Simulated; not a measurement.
# GdScOs3: one candidate of a structure search, part 2 of 2

The task: take a trial cell of GdScOs3 to zero force and stress.

DFT PBE, scalar-relativistic, plane waves, PAW. Earlier steps stand in the parts before.

## 4. Relaxation on the finer mesh

The end of the coarse run is made exact in the group found at a tolerance of 0.06 Å and reduced to its primitive cell.

Input file input.yaml:

```yaml
crystal:
  lattice:
    - [4.7676351293, 0.0, 0.0]
    - [0.0, 4.7676351293, 0.0]
    - [0.0, 0.0, 4.7676351293]
  atoms:
    - { symbol: Gd, position: [0.5, 0.5, 0.5], spin: 7.16 }
    - { symbol: Sc, position: [0.0, 0.0, 0.0] }
    - { symbol: Os, position: [0.0, 0.5, 0.5] }
    - { symbol: Os, position: [0.5, 0.0, 0.5] }
    - { symbol: Os, position: [0.5, 0.5, 0.0] }
basis:
  ecutwfc: 420
kpoints:
  mp_grid: { grid: [8, 8, 8] }
hamiltonian:
  xc: pbe
scf:
  occupations: { method: gaussian, width: 0.1 }
output:
  forces: true
  stress: true
  eigenvalues: true
  populations: true
magnetization:
  spin_polarized: true
relax:
  adjacent_minimum: "off"
  f_tol: 0.01
  max_steps: 80
  cell: { stress_tol: 0.05 }
```

Started as:

```
$ dft run input.yaml --threads 1 --pin off --max-ram 2560MiB --backend cpu --events-out ev --progress --plain --runs-dir out
```

Log, shortened:

```text
Warning: RAYON_NUM_THREADS=1 ignored (pool sized by the plan → 1); use --threads N
Gd: projections on atomic orbitals take those of the free atom [Kr 4d10] 4f7 5s2 5p6 5d1 6s2, of charge +0.00 (hamiltonian.pseudopotentials.projection_atoms); the dataset's partial waves leave at most 2.5e-4 of an orbital's norm unspanned inside its sphere
[...]
Pseudopotentials: kind: paw
Pseudopotential: Gd, paw, valence charge 18, recommended cutoff 420 eV (normal), Gd.paw
Pseudopotential: Sc, paw, valence charge 11, recommended cutoff 420 eV (normal), Sc.paw
Pseudopotential: Os, paw, valence charge 16, recommended cutoff 420 eV (normal), Os.paw
Functional definition: PBE
[...]
Crystal: 5 atoms, lattice volume = 108.370 Å³
Basis set: ecut = 420 eV, 2103 PW (Γ), exchange–correlation on 64×64×64 points (8 copies of the dense FFT grid, shifted against one another)
[...]
  cell:  # Å, volume = 108.8569 Å³
    - [4.77476474421144, 1.2839532962581572e-34, -2.5679065925163143e-34]
    - [1.2839532962581572e-34, 4.77476474421144, 1.4444474582904267e-34]
    - [-2.5679065925163143e-34, 1.4444474582904267e-34, 4.77476474421144]
  atoms:
    - { symbol: Gd, position: [0.49999999999999994, 0.49999999999999994, 0.49999999999999994] }
    - { symbol: Sc, position: [1.5621858645520306e-36, -3.15593103914959e-38, 6.048867827256415e-38] }
    - { symbol: Os, position: [-3.3137275911989534e-37, 0.49999999999999994, 0.49999999999999994] }
    - { symbol: Os, position: [0.49999999999999994, 3.6293206960324457e-37, 0.49999999999999994] }
    - { symbol: Os, position: [0.49999999999999994, 0.49999999999999994, 7.88982759863799e-39] }
--- Löwdin populations: 5 sites ---
  site symbol       q [e]    m [muB]
     0     Gd     19.1736     6.5979
     1     Sc     10.2198     0.0653
     2     Os     15.7379    -0.0369
     3     Os     15.7379    -0.0369
     4     Os     15.7379    -0.0369
  spilling = 0.005102 (of n_electrons = 77.000000)
```

Run time: 2.5 min. Hardware: 1 thread of Intel Xeon Platinum 8259CL at 2.50GHz (Skylake/Cascade Lake), shared host; peak memory 0.7 GiB.

Step by step:

| step | E - E(step 1) (eV/cell) | largest force component (eV/Å) | pressure (GPa) | volume (Å³) |
| --- | --- | --- | --- | --- |
| 1 | 0.0000 | 0.0000 | 0.45 | 108.37 |
| 2 | -0.0005 | 0.0000 | -0.10 | 108.97 |
| 3 | -0.0005 | 0.0000 | 0.00 | 108.86 |
| 4 | -0.0007 | 0.0000 | 0.00 | 108.86 |

Step 1 is the start. Step 4 repeats the geometry before it on a plane-wave basis chosen anew for that cell, so its energy need not be comparable with the rows above.

|  | before | after | change |
| --- | --- | --- | --- |
| a (Å) | 4.768 | 4.775 | +0.1 % |
| b (Å) | 4.768 | 4.775 | +0.1 % |
| c (Å) | 4.768 | 4.775 | +0.1 % |
| volume (Å³/atom) | 21.67 | 21.77 | +0.4 % |
| shortest distance (Å) | 2.384 | 2.387 | +0.1 % |
| space group (0.01 Å) | Pm-3m | Pm-3m | same |

Forces and stress were held to the start's 48 operations: a distortion of lower symmetry was not tested.

Per atom:

| atom | moment in the atom's sphere (μB) | Löwdin electrons |
| --- | --- | --- |
| Gd1 | 6.44 | 19.17 |
| Sc2 | 0.04 | 10.22 |
| Os3 | -0.06 | 15.74 |
| Os4 | -0.06 | 15.74 |
| Os5 | -0.06 | 15.74 |

The Löwdin counts miss 0.39 of the 77 electrons, which the atomic orbitals do not span, so they are no charges.

## 5. What came out

The summary covers parts 1 to 2. Changes of volume or cell count from the first structure of part 1.

| quantity | value |
| --- | --- |
| symmetry at the end (tolerance 0.05 Å) | space group Pm-3m (No. 221) |
| conventional cell | a = 4.775 Å, b = 4.775 Å, c = 4.775 Å, α = 90.00°, β = 90.00°, γ = 90.00° |
| volume | 21.77 Å³/atom |
| energy over the elements | +2.10 eV/atom |
| gap on the mesh | none (metal) |
| total moment | 6.55 μB/cell |

**Reading.** The space group Pm-3m (No. 221) is kept, and the volume per atom grows by 23.7 % from the first guess. With a positive formation energy it can't be a ground state. No finished test with a distortion of lower symmetry is shown, so the end may be a saddle point. Spin-orbit coupling is left out for Gd, Os. The open f shell has no Hubbard U here, which places its levels poorly. Other magnetic orders were not searched.
